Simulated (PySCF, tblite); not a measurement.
**C6H8BN: geometry, infrared bands and NMR shifts**

What infrared bands and NMR shifts should C6H8BN (`C#CC#CB(C)NC`) show?

The runs use tblite 0.8.0 and PySCF 2.14.0, with density-fitted response routines of our own; the level of theory stands in each step. All values are computed, except where a source is named. Atoms count from 0, in the outputs and in this text.

**1. The starting structure**

16 atoms, charge 0, multiplicity 1; geometry from: force field or distance geometry start.

Bonds of the start (Å): C0–C1 1.22, C1–C2 1.41, C2–C3 1.22, C3–B4 1.54, B4–C5 1.60, B4–N6 1.51, N6–C7 1.45, C0–H8 1.07, C5–H9 1.10, C5–H10 1.12, C5–H11 1.11, N6–H12 1.06, C7–H13 1.09, C7–H14 1.11, C7–H15 1.10.

**2. Relaxing the molecule with GFN2-xTB**

Job settings and geometry (Å):

```
{"job": {"kind": "relax", "xc": "GFN2-xTB", "basis": "xTB"}, "charge": 0, "multiplicity": 1}
C      4.821500    -0.592200     0.095800
C      3.605400    -0.487400     0.087500
C      2.200900    -0.392200     0.121900
C      0.988900    -0.289300     0.141500
B     -0.548900    -0.166300     0.198700
C     -1.380700    -1.415300    -0.345500
N     -1.196900     0.776300     1.188900
C     -1.861600     1.817700     0.436200
H      5.889600    -0.679200     0.091000
H     -1.818000    -1.168400    -1.323300
H     -0.708500    -2.311500    -0.440700
H     -2.193900    -1.627600     0.381600
H     -1.831300     0.281800     1.876100
H     -2.817700     2.013800     0.919000
H     -1.174500     2.695000     0.455000
H     -1.981900     1.553800    -0.627500
```

Launch:

```sh
$ OMP_NUM_THREADS=1 python probes_run.py task.json out
```

One launch serves the whole session: the jobs run in the order shown.

What it wrote:

```text
step      E/eV     max force
  0    -569.08777    2.003
  1    -569.24703    2.701
  2    -569.39621    2.074
  3    -569.48286    0.782
  4    -569.49351    2.051
  5    -569.52239    0.588
  6    -569.53521    0.347
  7    -569.56029    0.336
  8    -569.58361    0.434
  9    -569.59691    0.408
 10    -569.61337    0.407
 11    -569.63085    0.429
 12    -569.64843    0.326
 13    -569.66088    0.274
 14    -569.67298    0.324
 15    -569.69272    0.396
 16    -569.72217    0.553
 17    -569.75495    0.616
 18    -569.78966    0.601
 19    -569.83550    0.736
 20    -569.89178    0.756
 21    -569.96801    0.832
 22    -570.05431    0.847
 23    -570.11988    0.805
 24    -570.11037    1.618
 25    -570.23445    0.639
 26    -570.28254    0.573
 27    -570.34934    0.627
 28    -570.38054    0.670
 29    -570.42450    0.561
 30    -570.45919    0.628
 31    -570.49980    0.482
 32    -570.52962    0.367
 33    -570.55885    0.596
 34    -570.57909    0.442
 35    -570.59196    0.400
 36    -570.59980    0.248
 37    -570.60751    0.216
 38    -570.61256    0.167
 39    -570.61538    0.150
 40    -570.61784    0.109
 41    -570.62087    0.129
 42    -570.62385    0.124
 43    -570.62623    0.146
 44    -570.62855    0.142
 45    -570.63114    0.120
 46    -570.63363    0.129
 47    -570.63602    0.118
 48    -570.63847    0.124
 49    -570.64094    0.122
 50    -570.64330    0.128
 51    -570.64541    0.122
 52    -570.64752    0.095
 53    -570.64982    0.098
 54    -570.65198    0.107
 55    -570.65368    0.103
 56    -570.65513    0.094
 57    -570.65687    0.088
 58    -570.65902    0.119
 59    -570.66116    0.126
 60    -570.66281    0.092
 61    -570.66403    0.087
 62    -570.66513    0.093
 63    -570.66637    0.097
 64    -570.66742    0.065
 65    -570.66814    0.061
 66    -570.66869    0.050
 67    -570.66927    0.061
 68    -570.66985    0.060
 69    -570.67042    0.047
 70    -570.67106    0.061
 71    -570.67191    0.074
 72    -570.67306    0.097
 73    -570.67452    0.123
 74    -570.67627    0.108
 75    -570.67875    0.125
 76    -570.68215    0.157
 77    -570.68619    0.144
 78    -570.68960    0.143
 79    -570.69143    0.088
 80    -570.69224    0.125
 81    -570.69317    0.067
 82    -570.69409    0.120
 83    -570.69495    0.068
 84    -570.69534    0.079
 85    -570.69567    0.044
 86    -570.69588    0.040
 87    -570.69607    0.063
 88    -570.69627    0.063
 89    -570.69648    0.047
 90    -570.69667    0.032
 91    -570.69681    0.023
 92    -570.69690    0.025
 93    -570.69698    0.024
 94    -570.69707    0.022
 95    -570.69719    0.030
 96    -570.69730    0.033
 97    -570.69742    0.033
 98    -570.69755    0.030
 99    -570.69774    0.031
100    -570.69796    0.029
101    -570.69813    0.029
102    -570.69824    0.031
103    -570.69835    0.029
104    -570.69850    0.066
105    -570.69868    0.051
106    -570.69885    0.038
107    -570.69892    0.037
108    -570.69895    0.029
109    -570.69898    0.020
110    -570.69903    0.016
111    -570.69906    0.011
112    -570.69908    0.013
113    -570.69911    0.012
114    -570.69915    0.020
115    -570.69921    0.031
116    -570.69931    0.033
117    -570.69942    0.032
118    -570.69955    0.030
119    -570.69969    0.025
120    -570.69981    0.031
121    -570.69989    0.023
122    -570.69993    0.016
123    -570.69997    0.016
124    -570.70002    0.026
125    -570.70012    0.044
126    -570.70031    0.060
127    -570.70060    0.067
128    -570.70095    0.060
129    -570.70132    0.087
130    -570.70187    0.074
131    -570.70243    0.074
132    -570.70346    0.070
133    -570.70413    0.032
134    -570.70032    0.338
135    -570.70449    0.023
136    -570.70462    0.026
137    -570.70486    0.082
138    -570.70501    0.057
139    -570.70549    0.021
140    -570.70585    0.059
141    -570.70610    0.033
142    -570.70623    0.037
143    -570.70632    0.024
144    -570.70640    0.033
145    -570.70648    0.027
146    -570.70660    0.025
147    -570.70670    0.026
148    -570.70684    0.024
149    -570.70685    0.045
150    -570.70692    0.012
151    -570.70695    0.009
```

Relaxation path: (not every step is listed)

```csv
step,energy from step 0 (eV),largest force (eV/Å)
0,0.0000,2.0031
1,-0.1593,2.7010
2,-0.3084,2.0739
3,-0.3951,0.7822
4,-0.4057,2.0515
5,-0.4346,0.5881
6,-0.4474,0.3473
7,-0.4725,0.3360
8,-0.4958,0.4338
21,-0.8802,0.8325
34,-1.4913,0.4424
47,-1.5483,0.1177
60,-1.5750,0.0920
73,-1.5868,0.1234
86,-1.6081,0.0396
99,-1.6100,0.0312
112,-1.6113,0.0134
125,-1.6123,0.0437
138,-1.6172,0.0572
146,-1.6188,0.0255
147,-1.6189,0.0257
148,-1.6191,0.0241
149,-1.6191,0.0453
150,-1.6191,0.0122
151,-1.6192,0.0090
```

Distances of close pairs at the start and the end, largest changes first:

```
  bond  before (Å)  after (Å)  change (Å)
 B4–N6       1.513      1.386      -0.126
 C1–C2       1.408      1.358      -0.050
N6–H12       1.058      1.010      -0.048
C5–H10       1.124      1.089      -0.036
 C3–B4       1.544      1.516      -0.028
C7–H14       1.115      1.088      -0.026
 C0–H8       1.072      1.048      -0.023
C5–H11       1.111      1.088      -0.023
```

The final coordinates are the input of the step that follows.

**3. Vibrational analysis with GFN2-xTB**

Job settings and geometry (Å):

```
{"job": {"kind": "ir", "xc": "GFN2-xTB", "basis": "xTB"}, "charge": 0, "multiplicity": 1}
C      4.450590     0.019226    -0.015785
C      3.252575    -0.107346     0.027737
C      1.901584    -0.239638     0.075127
C      0.692785    -0.349058     0.117400
B     -0.813977    -0.512835     0.153581
C     -1.458540    -1.944661    -0.100248
N     -1.616623     0.590844     0.398188
C     -1.200051     1.951545     0.640577
H      5.492889     0.122414    -0.057133
H     -1.225897    -2.301947    -1.102255
H     -1.058417    -2.686434     0.588846
H     -2.541606    -1.945633     0.006240
H     -2.621387     0.488095     0.411937
H     -1.579795     2.309732     1.601811
H     -0.112688     1.995015     0.653634
H     -1.569041     2.619626    -0.143584
```

What it wrote:

```text
mode    cm-1     km/mol
  1      60.0      0.65
  2      71.3      0.46
  3      91.4      2.21
  4     144.0      0.07
  5     169.3      0.29
  6     178.4      0.16
  7     211.3      0.04
  8     227.5      0.40
  9     345.3      2.90
 10     390.0      2.02
 11     402.9      1.72
 12     455.0     14.10
 13     486.4      2.09
 14     558.4      1.51
 15     629.8     14.68
 16     638.3      9.77
 17     671.5     67.27
 18     848.0      4.83
 19     861.6     89.97
 20     966.3     44.99
 21    1070.3     47.35
 22    1091.6      1.23
 23    1112.2      0.52
 24    1202.9     81.69
 25    1326.4    125.13
 26    1393.7     19.99
 27    1413.1      8.79
 28    1464.1    144.30
 29    1480.4      5.57
 30    1498.5     11.34
 31    1499.8     32.32
 32    1512.8     40.14
 33    2196.9     10.78
 34    2281.5      8.14
 35    2937.3     49.25
 36    2961.2     73.97
 37    3012.9     44.85
 38    3020.1     72.62
 39    3029.4     24.28
 40    3034.3     15.43
 41    3403.4      4.53
 42    3431.7      3.74
```

The strongest bands and the atoms that carry them (share of the mass-weighted mode):

| cm⁻¹ | km/mol | atoms |
| --- | --- | --- |
| 672 | 67.3 | H12 83 %, N6 11 % |
| 862 | 90.0 | H9 30 %, H10 28 %, C5 18 %, B4 17 % |
| 1203 | 81.7 | B4 35 %, C2 11 %, C3 11 % |
| 1326 | 125.1 | H12 51 %, B4 28 % |
| 1464 | 144.3 | N6 27 %, B4 20 %, H13 17 %, H15 15 % |
| 2937 | 49.2 | H15 57 %, H13 34 % |
| 2961 | 74.0 | H13 59 %, H15 37 % |
| 3020 | 72.6 | H11 72 %, H10 15 % |

**4. NMR shieldings: PBE0/pcSseg-1**

Settings changed since step 3:

```diff
@@ -1,2 +1,2 @@
-{"job": {"kind": "ir", "xc": "GFN2-xTB", "basis": "xTB"}, "charge": 0, "multiplicity": 1}
+{"job": {"kind": "nmr", "xc": "PBE0", "basis": "pcSseg-1"}, "charge": 0, "multiplicity": 1}
 C      4.450590     0.019226    -0.015785
```

Level: GIAO PBE0/pcSseg-1 NMR shielding, non-relativistic, gas phase.

What it wrote:

```text
coarse grid: 13624 points
cycle   1  E = -312.4596587958  dE =  1.049e+00  |g| = 4.879e-01  |ddm| = 3.915e+00
cycle   2  E = -312.4381215208  dE =  2.154e-02  |g| = 5.554e-01  |ddm| = 9.671e-01
cycle   3  E = -312.5068051349  dE = -6.868e-02  |g| = 2.379e-01  |ddm| = 5.893e-01
cycle   4  E = -312.5225629536  dE = -1.576e-02  |g| = 3.904e-02  |ddm| = 2.059e-01
cycle   5  E = -312.5228927659  dE = -3.298e-04  |g| = 1.571e-02  |ddm| = 3.686e-02
cycle   6  E = -312.5229479250  dE = -5.516e-05  |g| = 4.957e-03  |ddm| = 1.555e-02
cycle   7  E = -312.5229530290  dE = -5.104e-06  |g| = 1.253e-03  |ddm| = 4.023e-03
final grid: 132424 points
cycle   8  E = -312.5684688723  dE = -3.767e-05  |g| = 7.795e-03  |ddm| = 1.081e-01
cycle   9  E = -312.5684619778  dE =  6.895e-06  |g| = 9.481e-03  |ddm| = 1.406e-02
cycle  10  E = -312.5684825887  dE = -2.061e-05  |g| = 2.759e-03  |ddm| = 8.077e-03
cycle  11  E = -312.5684844471  dE = -1.858e-06  |g| = 3.974e-04  |ddm| = 2.219e-03
cycle  12  E = -312.5684844851  dE = -3.800e-08  |g| = 1.602e-04  |ddm| = 4.690e-04
cycle  13  E = -312.5684844907  dE = -5.534e-09  |g| = 4.728e-05  |ddm| = 1.368e-04
cycle  14  E = -312.5684844911  dE = -4.781e-10  |g| = 1.432e-05  |ddm| = 4.318e-05
converged SCF energy = -312.5684844911

GIAO shielding tensors (ppm)
atom      isotropic    diamagn.    paramagn.     s11        s22        s33       span
  0 C      108.024     266.153    -158.130     33.904     42.472    247.695    213.791
  1 C      112.906     244.160    -131.254     22.151     23.676    292.891    270.741
  2 C       83.374     250.096    -166.722     15.091     15.662    219.368    204.277
  3 C      101.173     261.239    -160.066     -7.810      4.313    307.016    314.826
  4 B       69.603     194.166    -124.562     30.354     66.864    111.592     81.238
  5 C      178.899     251.499     -72.600    166.321    175.784    194.591     28.270
  6 N      134.891     320.550    -185.660     24.787    177.535    202.349    177.562
  7 C      150.626     244.727     -94.101    129.036    138.490    184.351     55.315
  8 H       29.950      35.451      -5.501     25.067     25.097     39.686     14.619
  9 H       31.154      29.956       1.198     27.328     29.223     36.911      9.583
 10 H       31.125      29.502       1.623     27.125     29.481     36.769      9.644
 11 H       31.642      29.985       1.657     27.368     30.227     37.332      9.964
 12 H       27.528      31.775      -4.247     20.848     29.127     32.609     11.761
 13 H       28.795      27.432       1.363     24.378     26.668     35.339     10.961
 14 H       27.859      29.755      -1.896     23.316     29.414     30.848      7.531
 15 H       28.754      28.032       0.722     24.369     26.570     35.323     10.954
```

Run time: 55 s. Hardware: 1 thread of Arm Neoverse N1, shared host; peak memory 0.79 GiB.

Shifts follow as δ = σ(reference) − σ, with reference shieldings (ppm) from runs at the same level and on the same kind of geometry: ¹H TMS 31.72, ¹³C TMS 186.9, ¹⁵N NH3 267.7, ¹¹B BF3·OEt2 100.1. The references are single molecules in the gas phase, so shifts against H2O, NH3, PH3, H3PO4 or CFCl3 are not on the usual liquid scales and can be off by tens of ppm. Atoms listed in one row are averaged.

```csv
atoms,environment,σ (ppm),δ (ppm),δ scaled to CDCl3
C2,alkyne carbon,83.4,103.6,99.2
C3,alkyne carbon,101.2,85.8,81.8
C0,terminal alkyne carbon,108.0,78.9,75.1
C1,alkyne carbon,112.9,74.0,70.3
C7,methyl carbon bonded to N,150.6,36.3,33.5
C5,methyl carbon bonded to B,178.9,8.0,5.9
H12,"hydrogen on a nitrogen bonded to C, B",27.53,4.19,–
"H13, H14, H15",hydrogen on a methyl carbon bonded to N,28.47,3.25,3.17
H8,hydrogen on a terminal alkyne carbon,29.95,1.77,1.77
"H9, H10, H11",hydrogen on a methyl carbon bonded to B,31.31,0.41,0.49
B4,"boron bonded to 2 C, N",69.6,30.5,–
N6,"nitrogen bonded to C, B, H",134.9,132.8,–
```

The scaled column applies a straight-line fit of computed shieldings to shifts measured in CDCl3 (root-mean-square error 0.16 ppm for H, 1.9 ppm for C).

Charges from the same density, by scheme (e):

```
atoms  Mulliken    IAO  Hirshfeld  ESP fit
   C0     -0.51  -0.20      -0.08    -0.41
   C1      0.20  -0.02      -0.04     0.11
   C2      0.20  -0.04      -0.04    -0.05
   C3     -0.21  -0.11      -0.08    -0.19
   B4      0.47   0.21       0.16     0.48
   C5     -0.52  -0.57      -0.20    -0.77
   N6     -0.50  -0.35      -0.15    -0.43
   C7     -0.10  -0.30      -0.06    -0.23
```

Mayer bond orders: C0–C1 2.19, C1–C2 0.91, C2–C3 2.23, C3–B4 0.96, B4–C5 1.01, B4–N6 1.36, N6–C7 0.96.

Orbitals, density, ELF and potential are computed afterwards from the orbital file.

Frontier orbitals at PBE0/pcSseg-1, with the share of their density that lies nearest to each atom:

```
orbital  energy (eV)                                       lies on
   HOMO        -7.16      C0, C3 about 20 % each; N6 21 %; C2 16 %
   LUMO        -1.28  C0, C2, C3 about 19 % each; B4 16 %; C1 10 %
```

ELF in a plane through or near 12 of the atoms.

Ten even steps from ' ' (0.00) to '@' (1.00):
```
                                                        
                                                        
                                                        
                                                        
                        --%%++::==::                    
                        **@@@@======                    
            ....        --@@@@--::--                    
        ..::====--..  ..  --##++%%----..                
      **@@##**%%**====**++..  ++::%%@@@@..              
      @@@@@@::%%::##++%%**##==##**%%@@@@..              
      @@@@@@++##**##..**==++**--##--++::                
      --%%####%%**##++%%==##++==**..                    
          --++++==::++##**==--@@####@@@@..              
          ..::::    ..--..  ..==@@@@@@@@==              
                            ::**--%%@@@@::              
                            ..====::++--                
                                ..                      
                                                        
                                                        
                                                        
```
The map spans 16.2 Å across and 10.3 Å up, centred on the molecule. Atoms in the plane (x, y in Å): C0 (-4.5, 0.0), C1 (-3.3, -0.2), C2 (-1.9, -0.3), C3 (-0.7, -0.4), B4 (0.8, -0.5), C5 (1.5, -2.0), N6 (1.6, 0.6), C7 (1.2, 2.0), H8 (-5.5, 0.0), H11 (2.6, -1.9), H12 (2.6, 0.5), H14 (0.1, 2.0).

On the surface of density 0.002 e/bohr³ the electrostatic potential runs from -0.80 V near C2 to 1.69 V near H12.

**5. Outcome**

```
                                                              quantity                                   value
                             strongest single infrared mode (GFN2-xTB)                   1464 cm⁻¹, 144 km/mol
                                          zero-point energy (GFN2-xTB)                           76.9 kcal/mol
                                ¹³C shifts against TMS (PBE0/pcSseg-1)  103.6, 85.8, 78.9, 74.0, 36.3, 8.0 ppm
¹H shifts against TMS (PBE0/pcSseg-1, means over atoms taken as alike)              4.19, 3.25, 1.77, 0.41 ppm
                           ¹¹B shifts against BF3·OEt2 (PBE0/pcSseg-1)                                30.5 ppm
                                ¹⁵N shifts against NH3 (PBE0/pcSseg-1)                               132.8 ppm
                                 surface potential, least and greatest                      -0.80 V and 1.69 V
```

What this shows: Over 151 steps the energy fell by 1.619 eV; of the close pairs, B4–N6 changed most, 1.513 to 1.386 Å. All 42 modes are real, so the xTB geometry is a minimum. The strongest single mode, at 1464 cm⁻¹, is spread over several atoms, N6, B4, H13, H15 among them. GFN2-xTB is a fitted tight-binding method: band positions and strengths are rough. Its intensities can rank the bands wrongly. At PBE0/pcSseg-1: The largest span, 315 ppm, is at C3, where the paramagnetic term is -160 ppm. At PBE0/pcSseg-1, counted by nearest atom on the grid, the HOMO lies on C0, C3 about 20 % each; N6 21 %, the LUMO on C0, C2, C3 about 19 % each; B4 16 %.
